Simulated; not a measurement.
# Chromium, simple cubic: r²SCAN0 at the r²SCAN geometry

How do the levels change when part of the exchange is made exact, and what does it cost? Spin polarisation is left out. The geometry was relaxed under r²SCAN beforehand and is kept. Exact exchange is dear, so the k-mesh is coarse, and r²SCAN is run on the same mesh for comparison.

Computed with an electronic-structure code (DFT, plane waves (500 eV) with PBE-made PAW files, scalar-relativistic; functionals as named at each step, unless a step says otherwise).

**1. The system as given**

The structure is cubic, space group Pm-3m (No. 221). The conventional cell has a = 2.318 Å, b = 2.318 Å, c = 2.318 Å, α = 90.00°, β = 90.00°, γ = 90.00°. Cr (site symmetry m-3m) has 6 Cr at 2.32 Å as nearest neighbours.

Coordinates:

```xyz
1
Lattice="2.3177 0.0000 0.0000 0.0000 2.3177 0.0000 0.0000 0.0000 2.3177" Properties=species:S:1:pos:R:3 pbc="T T T"
Cr    0.0000    0.0000    0.0000
```

**2. r²SCAN on the coarse mesh**

The run with r²SCAN.

Contents of input.yaml:

```yaml
crystal:
  lattice:
    - [2.317662728, 0.0, 0.0]
    - [0.0, 2.317662728, 0.0]
    - [0.0, 0.0, 2.317662728]
  atoms:
    - { symbol: Cr, position: [0.0, 0.0, 0.0] }
hamiltonian:
  xc: r2scan
  pseudopotentials:
    kind: paw
    paw:
      Cr: "pseudopotentials/Cr.paw"
basis:
  ecutwfc: 500
  fft_grid_basis: typed
kpoints:
  mp_grid: { grid: [7, 7, 7], shift: [0, 0, 0] }
magnetization:
  spin_polarized: false
scf:
  occupations: { method: fermi_dirac, width: 0.1 }
```

Run with:

```bash
> dft run input.yaml --threads 4 --pin off --max-ram 8192MiB --backend cpu --events-out ev --progress --plain --runs-dir out
```

What it wrote:

```text
Warning: RAYON_NUM_THREADS=4 ignored (pool sized by the plan → 4); use --threads N
Engine: dft, x86_64-unknown-linux-gnu
Pseudopotentials: kind: paw
Pseudopotential: Cr, paw, valence charge 14, recommended cutoff 500 eV (meta_gga), <dir>
Functional definition: r2SCAN
  parameter k0 = 0.174
  parameter k1 = 0.065
  parameter a1 = 4.9479
  exchange = r2scan_x(k0 = k0, k1 = k1, a1 = a1)
  correlation = r2scan_c
Crystal: 1 atoms, lattice volume = 12.449 Å³
Basis set: ecut = 500 eV, 305 PW (Γ), exchange–correlation on 72×72×72 points (64 copies of the dense FFT grid, shifted against one another)
Bands: 11, of which v1, the nominal top of the filled ones, is band 7 counted from 1 (6 counted from 0)
Symmetry: 48 space group operations
Space group: Pm-3m (ITA 221), of the structure as read, at distance tolerance 2.3e-5 Å
k-points: 20 of 343
Non-local potential: Cr, projectors of the file, l = 0: 3, l = 1: 2, l = 2: 3, l = 3: 1
PAW form: soft (Blöchl's): semilocal exchange-correlation on the pseudo side does not see the compensation charge
PAW frozen core: Cr, regenerated for the run's functional (the file was generated under x = pbe(κ = 0.804, μ = 0.2195149727645171), c = pbe(β = 0.06672455060314922))
PAW one-centre angular grid: Cr, 590 points (default); XC on 160 Gauss nodes
Initial density: superposition of atomic densities (neutral atoms: chi_scale 0, normalization atom), corrected by the library's trained network
Initial wavefunctions: pseudopotential atomic-orbital guess
Functional: x = r2scan, c = r2scan; τ floored in thin density (d = 2e-4 eV/Å³)
SCF iter   1: F=—  HF=-3381.308029 eV  |F-HF|=—  |Δ(HF+E_count)|=         —  Δρ=1.45e-2  dr2=1.94e-2  dr2_τ=1.19e-2  ethr=1.77e-3  ⟨swp⟩=3.9  Hψ=1062  notcnv=0
preconditioner: auto → none  [metal: Δε(μ)=0.036 eV  Ē_g=7.017 eV  σ=0.100 eV  W_gap=0.09  n_scr=6 (ndim 8)  ℏωp=25.8 eV  f_vac=0.000  D(μ)=2.08/eV (n_scr^D=32)  sad-step TF]
SCF iter   2: F=—  HF=-3381.309433 eV  |F-HF|=—  |Δ(HF+E_count)|=   1.40e-3  Δρ=5.04e-3  dr2=1.13e-3  dr2_τ=4.30e-4  ethr=1.38e-4  ⟨swp⟩=2.7  Hψ=559  notcnv=0
SCF iter   3: F=—  HF=-3381.311127 eV  |F-HF|=—  |Δ(HF+E_count)|=   1.69e-3  Δρ=2.82e-3  dr2=3.28e-4  dr2_τ=9.67e-5  ethr=8.04e-6  ⟨swp⟩=2.2  Hψ=255  notcnv=0
SCF iter   4: F=—  HF=-3381.311817 eV  |F-HF|=—  |Δ(HF+E_count)|=   6.89e-4  Δρ=1.75e-4  dr2=2.04e-6  dr2_τ=2.84e-7  ethr=2.35e-6  ⟨swp⟩=2.1  Hψ=300  notcnv=0
SCF iter   5: F=—  HF=-3381.311809 eV  |F-HF|=—  |Δ(HF+E_count)|=   8.15e-6  Δρ=7.54e-5  dr2=5.53e-7  dr2_τ=1.11e-8  ethr=1.46e-8  ⟨swp⟩=2.0  Hψ=341  notcnv=0
SCF iter   6: F=-3381.311809 eV  HF=-3381.311809 eV  |F-HF|=7.42e-9  |Δ(HF+E_count)|=   1.04e-7  Δρ=1.17e-5  dr2=1.15e-8  dr2_τ=1.28e-9  ethr=7.14e-10  ⟨swp⟩=1.0  Hψ=588  notcnv=0
SCF 1 converged in 6 iterations: F = -3381.311809 eV  dr2 = 1.15e-8
SCF converged after 6 iterations
Free energy (F): -3381.311809 eV
Harris-Foulkes:  -3381.311809 eV  (|F-HF|=7.42e-9)
Internal energy: -3381.248555 eV  (E = F + TS)
E sigma→0 (E₀):  -3381.280182 eV
Entropy (-TS):   -0.063254 eV (-63.254 meV/atom)
Fermi energy:    17.851356 eV
--- Per-component energies (eV) ---
  E_band       = -180.813835
  E_kinetic    = 345.709916
  E_local      = -1308.121528  (includes V_loc(G=0)·N_el)
  E_nonlocal   = 82.135469
  E_hartree    = 569.102822
  E_xc         = -137.249197
  E_vxc        = -199.927054  (∫ρ·V_xc dr)
  E_paw        = -1204.996425  (= ΣΔE_a)
  E_vpaw       = -251.567816  (= ΣTr[D̂ρ^β])
  E_aug_tail   = 0.000214  (compensation charges beyond the density's cutoff)
  E_vtau       = 12.746230  (kinetic-family band-sum trace: ∫τ·v_τ [+ j·A + Jᵃ·Aᵃ] dr)
  E_ewald      = -1727.557499
  E_core_change = -0.272327  (= ΣΔE_core)
  E_smearing   = -0.063254  (= −TS)
  E_closure    = 0.000000  (closes the sum)
  Σ components = -3381.311809   (vs F -3381.311809, Δ=0.00e0)
```

Run time: 0.3 s. Hardware: 4 threads of Intel Xeon Platinum 8488C (Sapphire Rapids), shared host; peak memory 0.32 GiB.

**3. r²SCAN0 on the coarse mesh**

The run with r²SCAN0.

Changes to input.yaml since step 2:

```diff
@@ -8,3 +8,3 @@
 hamiltonian:
-  xc: r2scan
+  xc: r2scan0
   pseudopotentials:
```

Run with:

```bash
> dft run input.yaml --threads 4 --pin off --max-ram 8192MiB --backend cpu --events-out ev --progress --plain --runs-dir out
```

What it wrote:

```text
Warning: RAYON_NUM_THREADS=4 ignored (pool sized by the plan → 4); use --threads N
Engine: dft, x86_64-unknown-linux-gnu
Pseudopotentials: kind: paw
Pseudopotential: Cr, paw, valence charge 14, recommended cutoff 500 eV (meta_gga), <dir>
Functional definition: r2SCAN0
  parameter a = 0.25
  parameter k0 = 0.174
  parameter k1 = 0.065
  parameter a1 = 4.9479
  exchange = (1 - a)*r2scan_x(k0 = k0, k1 = k1, a1 = a1) + a*exact_x
  correlation = r2scan_c
Crystal: 1 atoms, lattice volume = 12.449 Å³
Basis set: ecut = 500 eV, 305 PW (Γ), exchange–correlation on 72×72×72 points (64 copies of the dense FFT grid, shifted against one another)
Bands: 11, of which v1, the nominal top of the filled ones, is band 7 counted from 1 (6 counted from 0)
Symmetry: 48 space group operations
Space group: Pm-3m (ITA 221), of the structure as read, at distance tolerance 2.3e-5 Å
k-points: 20 of 343
Non-local potential: Cr, projectors of the file, l = 0: 3, l = 1: 2, l = 2: 3, l = 3: 1
PAW form: soft (Blöchl's): semilocal exchange-correlation on the pseudo side does not see the compensation charge
PAW frozen core: Cr, regenerated for the run's functional, and the local potential with it (the file was generated under x = pbe(κ = 0.804, μ = 0.2195149727645171), c = pbe(β = 0.06672455060314922))
PAW one-centre angular grid: Cr, 590 points (default); XC on 160 Gauss nodes
Initial density: superposition of atomic densities (neutral atoms: chi_scale 0, normalization atom), corrected by the library's trained network
Initial wavefunctions: pseudopotential atomic-orbital guess
Functional: x = r2scan, c = r2scan; τ floored in thin density (d = 2e-4 eV/Å³), warm-up for x = 0.75 r2scan + 0.25 exact, c = r2scan; τ floored in thin density (d = 2e-4 eV/Å³)
SCF iter   1: F=—  HF=-3381.309839 eV  |F-HF|=—  |Δ(HF+E_count)|=         —  Δρ=1.49e-2  dr2=2.05e-2  dr2_τ=1.19e-2  ethr=1.77e-3  ⟨swp⟩=6.2  Hψ=884  notcnv=0
preconditioner: auto → none  [metal: Δε(μ)=0.035 eV  Ē_g=7.019 eV  σ=0.100 eV  W_gap=0.09  n_scr=6 (ndim 8)  ℏωp=25.8 eV  f_vac=0.000  D(μ)=2.08/eV (n_scr^D=32)  sad-step TF]
iter 2 solved again at ethr=8.15e-6 eV; its pass at ethr=1.46e-4 eV (dr2=1.14e-3 eV) is discarded
SCF iter   2: F=—  HF=-3381.310899 eV  |F-HF|=—  |Δ(HF+E_count)|=   1.06e-3  Δρ=5.04e-3  dr2=1.13e-3  dr2_τ=4.38e-4  ethr=8.15e-6  ⟨swp⟩=2.0  Hψ=941  notcnv=0
SCF iter   3: F=—  HF=-3381.312599 eV  |F-HF|=—  |Δ(HF+E_count)|=   1.70e-3  Δρ=2.79e-3  dr2=3.22e-4  dr2_τ=9.66e-5  ethr=8.05e-6  ⟨swp⟩=2.8  Hψ=389  notcnv=0
SCF iter   4: F=—  HF=-3381.313302 eV  |F-HF|=—  |Δ(HF+E_count)|=   7.03e-4  Δρ=3.35e-4  dr2=9.41e-6  dr2_τ=3.74e-7  ethr=2.30e-6  ⟨swp⟩=3.0  Hψ=472  notcnv=0
SCF iter   5: F=—  HF=-3381.313302 eV  |F-HF|=—  |Δ(HF+E_count)|=   2.10e-7  Δρ=1.30e-4  dr2=1.35e-6  dr2_τ=6.68e-8  ethr=6.72e-8  ⟨swp⟩=3.1  Hψ=472  notcnv=0
SCF iter   6: F=—  HF=-3381.313301 eV  |F-HF|=—  |Δ(HF+E_count)|=   2.53e-7  Δρ=1.90e-5  dr2=2.87e-8  dr2_τ=1.71e-9  ethr=9.65e-9  ⟨swp⟩=3.0  Hψ=463  notcnv=0
SCF iter   7: F=—  HF=-3381.313301 eV  |F-HF|=—  |Δ(HF+E_count)|=   3.82e-9  Δρ=9.19e-6  dr2=7.11e-9  dr2_τ=4.35e-10  ethr=2.05e-10  ⟨swp⟩=3.0  Hψ=452  notcnv=0
SCF iter   8: F=-3381.313301 eV  HF=-3381.313301 eV  |F-HF|=1.49e-10  |Δ(HF+E_count)|=   1.58e-9  Δρ=1.35e-6  dr2=1.40e-10  dr2_τ=7.57e-12  ethr=5.08e-11  ⟨swp⟩=3.0  Hψ=439  notcnv=0
SCF 1 converged in 8 iterations: F = -3381.313301 eV  dr2 = 1.40e-10
Initial density: handed on by an earlier stage of this run
Initial wavefunctions: those handed on with the density
Functional: x = 0.75 r2scan + 0.25 exact, c = r2scan; τ floored in thin density (d = 2e-4 eV/Å³)
Frozen-core exchange: fock
iter 1 solved again at ethr=5.21e-4 eV; its pass at ethr=1.00e-1 eV (dr2=7.30e-2 eV) is discarded
[... 1 line left out ...]
eigensolver tolerance schedule calibrated: the retry pair's looser diagonalisation under-reported the residual by θ = 0.28 (0.12/decade); ethr = c·dr2/N_el runs at the constant in force after the calibration composes with the one it found (an armed cap, an earlier calibration), c = 6.5e-2
preconditioner: auto → none  [metal: Δε(μ)=0.135 eV  Ē_g=8.932 eV  σ=0.100 eV  W_gap=0.31  n_scr=6 (ndim 8)  ℏωp=25.8 eV  f_vac=0.000  D(μ)=1.49/eV (n_scr^D=18)]
[... 5 lines left out ...]
SCF 2 converged in 6 iterations: F = -3378.172816 eV  dr2 = 3.78e-9
hybrid outer 1: dexx = +4.912e-2 eV, tail = 8.94e-2 eV
Frozen-core exchange: fock
[... 1 line left out ...]
preconditioner: auto → none  [metal: Δε(μ)=0.219 eV  Ē_g=8.955 eV  σ=0.100 eV  W_gap=0.48  n_scr=6 (ndim 8)  ℏωp=25.8 eV  f_vac=0.000  D(μ)=1.20/eV (n_scr^D=18)]
[... 5 lines left out ...]
SCF 3 converged in 5 iterations: F = -3378.256362 eV  dr2 = 1.70e-9
hybrid outer 2: dexx = +3.924e-2 eV, tail = 2.59e-1 eV, Δε = 3.64e-1 eV (about 6.87e-1 eV left of the loop's levels)
Frozen-core exchange: fock
[... 1 line left out ...]
preconditioner: auto → none  [insulator: Δε(μ)=0.263 eV  Ē_g=9.017 eV  σ=0.100 eV  W_gap=0.54  n_scr=6 (ndim 8)  ℏωp=25.8 eV  f_vac=0.000  D(μ)=0.87/eV (n_scr^D=6)]
[... 3 lines left out ...]
eigensolver tolerance schedule: the retry pair's looser diagonalisation over-reported the residual by 0.41 of it (diagonalisation noise at 0.42 of the residual, at the tolerance the schedule requests for it); recorded, not acted on — ethr = c·dr2/N_el stays at c = 1.0e-1
[... 2 lines left out ...]
SCF 4 converged in 5 iterations: F = -3378.327487 eV  dr2 = 5.32e-9
hybrid outer 3: dexx = +1.722e-2 eV, tail = 2.40e-1 eV, Δε = 4.34e-1 eV (about 4.35e-1 eV left of the loop's levels)
Frozen-core exchange: fock
[... 1 line left out ...]
preconditioner: auto → none  [metal: Δε(μ)=0.021 eV  Ē_g=9.054 eV  σ=0.100 eV  W_gap=0.05  n_scr=6 (ndim 8)  ℏωp=25.8 eV  f_vac=0.000  D(μ)=1.08/eV (n_scr^D=18)]
[... 3 lines left out ...]
eigensolver tolerance schedule: the retry pair's looser diagonalisation over-reported the residual by 0.39 of it (diagonalisation noise at 0.39 of the residual, at the tolerance the schedule requests for it); recorded, not acted on — ethr = c·dr2/N_el stays at c = 1.0e-1
[... 1 line left out ...]
SCF 5 converged in 4 iterations: F = -3378.355465 eV  dr2 = 3.82e-8
hybrid outer 4: dexx = +1.537e-2 eV, tail = 1.74e-1 eV, Δε = 2.52e-1 eV (about 6.35e-1 eV left of the loop's levels)
Frozen-core exchange: fock
[... 1 line left out ...]
preconditioner: auto → none  [insulator: Δε(μ)=0.474 eV  Ē_g=9.107 eV  σ=0.100 eV  W_gap=0.72  n_scr=6 (ndim 8)  ℏωp=25.8 eV  f_vac=0.000  D(μ)=0.59/eV (n_scr^D=6)]
[... 4 lines left out ...]
SCF 6 converged in 4 iterations: F = -3378.391410 eV  dr2 = 1.77e-8
hybrid outer 5: dexx = +1.828e-2 eV, tail = inf eV, Δε = 2.68e-1 eV (about 3.73e-1 eV left of the loop's levels)
Frozen-core exchange: fock
[... 1 line left out ...]
preconditioner: auto → none  [insulator: Δε(μ)=0.977 eV  Ē_g=9.162 eV  σ=0.100 eV  W_gap=0.79  n_scr=6 (ndim 8)  ℏωp=25.8 eV  f_vac=0.000  D(μ)=0.57/eV (n_scr^D=6)]
[... 3 lines left out ...]
SCF 7 stopped early in 3 iterations: F = -3378.415257 eV  dr2 = 1.32e-4
hybrid outer 6: dexx = +2.363e-3 eV, tail = inf eV, Δε = 3.63e-1 eV (about 3.92e-1 eV left of the loop's levels)
Frozen-core exchange: fock
[... 1 line left out ...]
preconditioner: auto → none  [insulator: Δε(μ)=1.088 eV  Ē_g=9.183 eV  σ=0.100 eV  W_gap=0.81  n_scr=6 (ndim 8)  ℏωp=25.8 eV  f_vac=0.000  D(μ)=0.60/eV (n_scr^D=6)]
[... 8 lines left out ...]
SCF 8 converged in 7 iterations: F = -3378.415660 eV  dr2 = 3.32e-8
hybrid outer 7: dexx = +2.478e-4 eV, tail = 7.88e-6 eV, Δε = 4.47e-2 eV (about 1.06e-2 eV left of the loop's levels)
Frozen-core exchange: fock
[... 1 line left out ...]
preconditioner: auto → none  [insulator: Δε(μ)=1.121 eV  Ē_g=9.189 eV  σ=0.100 eV  W_gap=0.83  n_scr=6 (ndim 8)  ℏωp=25.8 eV  f_vac=0.000  D(μ)=0.61/eV (n_scr^D=6)]
[... 1 line left out ...]
SCF 9 converged in 2 iterations: F = -3378.415660 eV  dr2 = 5.43e-9
hybrid outer 8: dexx = +2.245e-8 eV, tail = 3.00e-8 eV, Δε = 8.10e-4 eV (about 4.66e-4 eV left of the loop's levels)
Frozen-core exchange: fock
[... 2 lines left out ...]
preconditioner: auto → none  [insulator: Δε(μ)=1.084 eV  Ē_g=9.185 eV  σ=0.100 eV  W_gap=0.81  n_scr=6 (ndim 8)  ℏωp=25.8 eV  f_vac=0.000  D(μ)=0.59/eV (n_scr^D=6)]
[... 6 lines left out ...]
SCF 10 converged in 6 iterations: F = -3378.415655 eV  dr2 = 5.36e-9
hybrid outer 1: dexx = +3.073e-4 eV, tail = 2.16e-7 eV
Frozen-core exchange: fock
[... 1 line left out ...]
preconditioner: auto → none  [insulator: Δε(μ)=1.120 eV  Ē_g=9.189 eV  σ=0.100 eV  W_gap=0.83  n_scr=6 (ndim 8)  ℏωp=25.8 eV  f_vac=0.000  D(μ)=0.61/eV (n_scr^D=6)]
[... 1 line left out ...]
SCF 11 converged in 2 iterations: F = -3378.415660 eV  dr2 = 5.33e-9
hybrid outer 2: dexx = +4.258e-8 eV, tail = 1.30e-8 eV, Δε = 1.36e-3 eV (about 5.14e-4 eV left of the loop's levels)
exact exchange: an outer loop of this run ended on a state whose frontier levels can be filled otherwise, and a further loop was made from that state with electrons moved between them. It converged no lower than the two loops' stops tell apart, in 8 SCF iterations, so its state is not used
Frozen-core exchange: fock
[... 2 lines left out ...]
preconditioner: auto → none  [insulator: Δε(μ)=1.030 eV  Ē_g=9.210 eV  σ=0.100 eV  W_gap=0.61  n_scr=6 (ndim 8)  ℏωp=25.8 eV  f_vac=0.000  D(μ)=0.48/eV (n_scr^D=0)]
SCF iter   2: F=—  HF=-3378.414911 eV  |F-HF|=—  |Δ(HF+E_count)|=   1.34e-4  Δρ=2.24e-3  dr2=2.14e-4  dr2_τ=2.42e-5  ethr=5.95e-6  ⟨swp⟩=3.0  Hψ=418  notcnv=0
SCF iter   3: F=—  HF=-3378.414894 eV  |F-HF|=—  |Δ(HF+E_count)|=   1.62e-5  Δρ=1.01e-3  dr2=8.22e-5  dr2_τ=4.92e-6  ethr=1.15e-6  ⟨swp⟩=3.0  Hψ=420  notcnv=0
iter 4 solved again at ethr=1.06e-10 eV; its pass at ethr=2.29e-7 eV (dr2=1.48e-8 eV) is discarded
SCF iter   4: F=—  HF=-3378.414889 eV  |F-HF|=—  |Δ(HF+E_count)|=   5.07e-6  Δρ=2.14e-5  dr2=5.08e-5  dr2_τ=9.95e-9  ethr=1.06e-10  ⟨swp⟩=4.1  Hψ=1132  notcnv=0
eigensolver tolerance schedule calibrated: the retry pair's looser diagonalisation under-reported the residual by θ = 0.51 (0.15/decade); ethr = c·dr2/N_el runs at the constant in force after the calibration composes with the one it found (an armed cap, an earlier calibration), c = 4.3e-2
SCF iter   5: F=—  HF=-3378.415175 eV  |F-HF|=—  |Δ(HF+E_count)|=   2.86e-4  Δρ=2.23e-4  dr2=8.27e-6  dr2_τ=1.66e-7  ethr=9.23e-11  ⟨swp⟩=5.0  Hψ=843  notcnv=0
SCF iter   6: F=—  HF=-3378.415174 eV  |F-HF|=—  |Δ(HF+E_count)|=   1.23e-6  Δρ=2.05e-5  dr2=3.83e-6  dr2_τ=2.14e-9  ethr=9.23e-11  ⟨swp⟩=4.5  Hψ=805  notcnv=0
SCF iter   7: F=-3378.415192 eV  HF=-3378.415192 eV  |F-HF|=3.47e-8  |Δ(HF+E_count)|=   1.84e-5  Δρ=4.93e-5  dr2=1.91e-7  dr2_τ=1.13e-8  ethr=3.12e-11  ⟨swp⟩=4.9  Hψ=765  notcnv=0
SCF 12 stopped early in 7 iterations: F = -3378.415192 eV  dr2 = 1.91e-7
hybrid outer 1: dexx = +4.016e-4 eV, tail = 8.02e-7 eV
Frozen-core exchange: fock
SCF iter   1: F=—  HF=-3378.415196 eV  |F-HF|=—  |Δ(HF+E_count)|=         —  Δρ=1.73e-5  dr2=1.16e-7  dr2_τ=2.42e-9  ethr=2.86e-8  ⟨swp⟩=2.0  Hψ=440  notcnv=0
preconditioner: auto → none  [insulator: Δε(μ)=1.046 eV  Ē_g=9.219 eV  σ=0.100 eV  W_gap=0.62  n_scr=6 (ndim 8)  ℏωp=25.8 eV  f_vac=0.000  D(μ)=0.49/eV (n_scr^D=0)]
iter 2 solved again at ethr=2.39e-12 eV; its pass at ethr=1.13e-10 eV (dr2=3.34e-10 eV) is discarded
SCF iter   2: F=-3378.415196 eV  HF=-3378.415196 eV  |F-HF|=2.99e-10  |Δ(HF+E_count)|=   5.61e-9  Δρ=3.71e-6  dr2=9.76e-8  dr2_τ=1.81e-10  ethr=2.39e-12  ⟨swp⟩=3.0  Hψ=892  notcnv=0
SCF 13 converged in 2 iterations: F = -3378.415196 eV  dr2 = 9.76e-8
hybrid outer 2: dexx = +1.147e-7 eV, tail = 1.96e-7 eV, Δε = 1.02e-3 eV (about 5.82e-4 eV left of the loop's levels)
exact exchange: an outer loop of this run ended on a state whose frontier levels can be filled otherwise, and a further loop was made from that state with electrons moved between them. It converged no lower than the two loops' stops tell apart, in 9 SCF iterations, so its state is not used
hybrid SCF converged: 8 outer / 36 inner (+8 warm-up), last move |dexx| = 2.25e-8 eV, tail = 3.00e-8 eV
Stability not checked: this state was not tested for a lower state beside it, because the functional holds exact exchange (a hybrid, or Hartree-Fock), whose exchange loop this test does not read (fock_operator; see scf.lower_state_search)
Free energy (F): -3378.415660 eV
Frozen-core exchange: fock
Harris-Foulkes:  -3378.415660 eV  (|F-HF|=2.29e-10)
Internal energy: -3378.393830 eV  (E = F + TS)
E sigma→0 (E₀):  -3378.404745 eV
Entropy (-TS):   -0.021830 eV (-21.830 meV/atom)
Fermi energy:    18.298417 eV
--- Per-component energies (eV) ---
  E_band       = -219.479291
  E_kinetic    = 345.424927
  E_local      = -1300.660500  (includes V_loc(G=0)·N_el)
  E_nonlocal   = 80.400402
  E_hartree    = 563.928319
  E_xc         = -106.278647
  E_vxc        = -151.943453  (∫ρ·V_xc dr)
  E_exx        = -60.234865  (= α·E_x^exact, valence–valence)
  E_paw        = -1173.041955  (= ΣΔE_a)
  E_vpaw       = -208.611148  (= ΣTr[D̂ρ^β])
  E_aug_tail   = 0.000204  (compensation charges beyond the density's cutoff)
  E_vtau       = 8.522230  (kinetic-family band-sum trace: ∫τ·v_τ [+ j·A + Jᵃ·Aᵃ] dr)
  E_ewald      = -1727.557499
  E_core_change = -0.374215  (= ΣΔE_core)
  E_smearing   = -0.021830  (= −TS)
  E_closure    = 0.000000  (closes the sum)
  Σ components = -3378.415660   (vs F -3378.415660, Δ=0.00e0)
--- Band table (eV; the first three rows and the last of 20) ---
  k-point 0: bands = ["-61.7306", "-29.8283", "-29.8283", "-29.8283", "8.2759", "12.2135", "12.2135", "22.4037", "22.4037", "22.4037"]
  k-point 1: bands = ["-61.6931", "-30.0822", "-29.8091", "-29.8091", "9.0228", "12.3755", "12.7977", "21.8683", "21.8683", "22.4400"]
  k-point 2: bands = ["-61.6079", "-30.6370", "-29.7656", "-29.7656", "10.8242", "12.7551", "14.3281", "20.7802", "20.7802", "22.5216"]
  k-point 19: bands = ["-61.1903", "-30.7127", "-30.7017", "-30.7017", "13.9832", "14.4610", "14.4610", "21.3144", "21.3144", "30.1775"]
  guard bands above this table: 1 of the run's 11 bands, where the rule asks 2: the bands that hold charge and the lowest empty level above them stay in the table. The solve was not asked for them (output.publish_guard_bands: true or output.eigenvalues: true publishes all)
```

Wall time 11 s (4 threads of Intel Xeon Platinum 8488C (Sapphire Rapids), shared host); peak memory 0.91 GiB.

**4. The functionals compared**

```csv
functional,gap on the mesh,Fermi energy (eV),SCF cycles,exchange loops,CPU time
r²SCAN,none (levels filled in part),17.851,6,-,0.63 s
r²SCAN0,none (levels filled in part),18.298,61,12,36 s
```

**5. Summary of results**

```
                             quantity                         value
                          r²SCAN: gap  none (levels filled in part)
                         r²SCAN0: gap  none (levels filled in part)
  r²SCAN0: SCF cycles, exchange loops                        61, 12
r²SCAN0: CPU time over that of r²SCAN                            57
```

In words: Neither r²SCAN nor r²SCAN0 shows a clean gap on this mesh. The total energies in the logs cannot be compared from one functional to another.
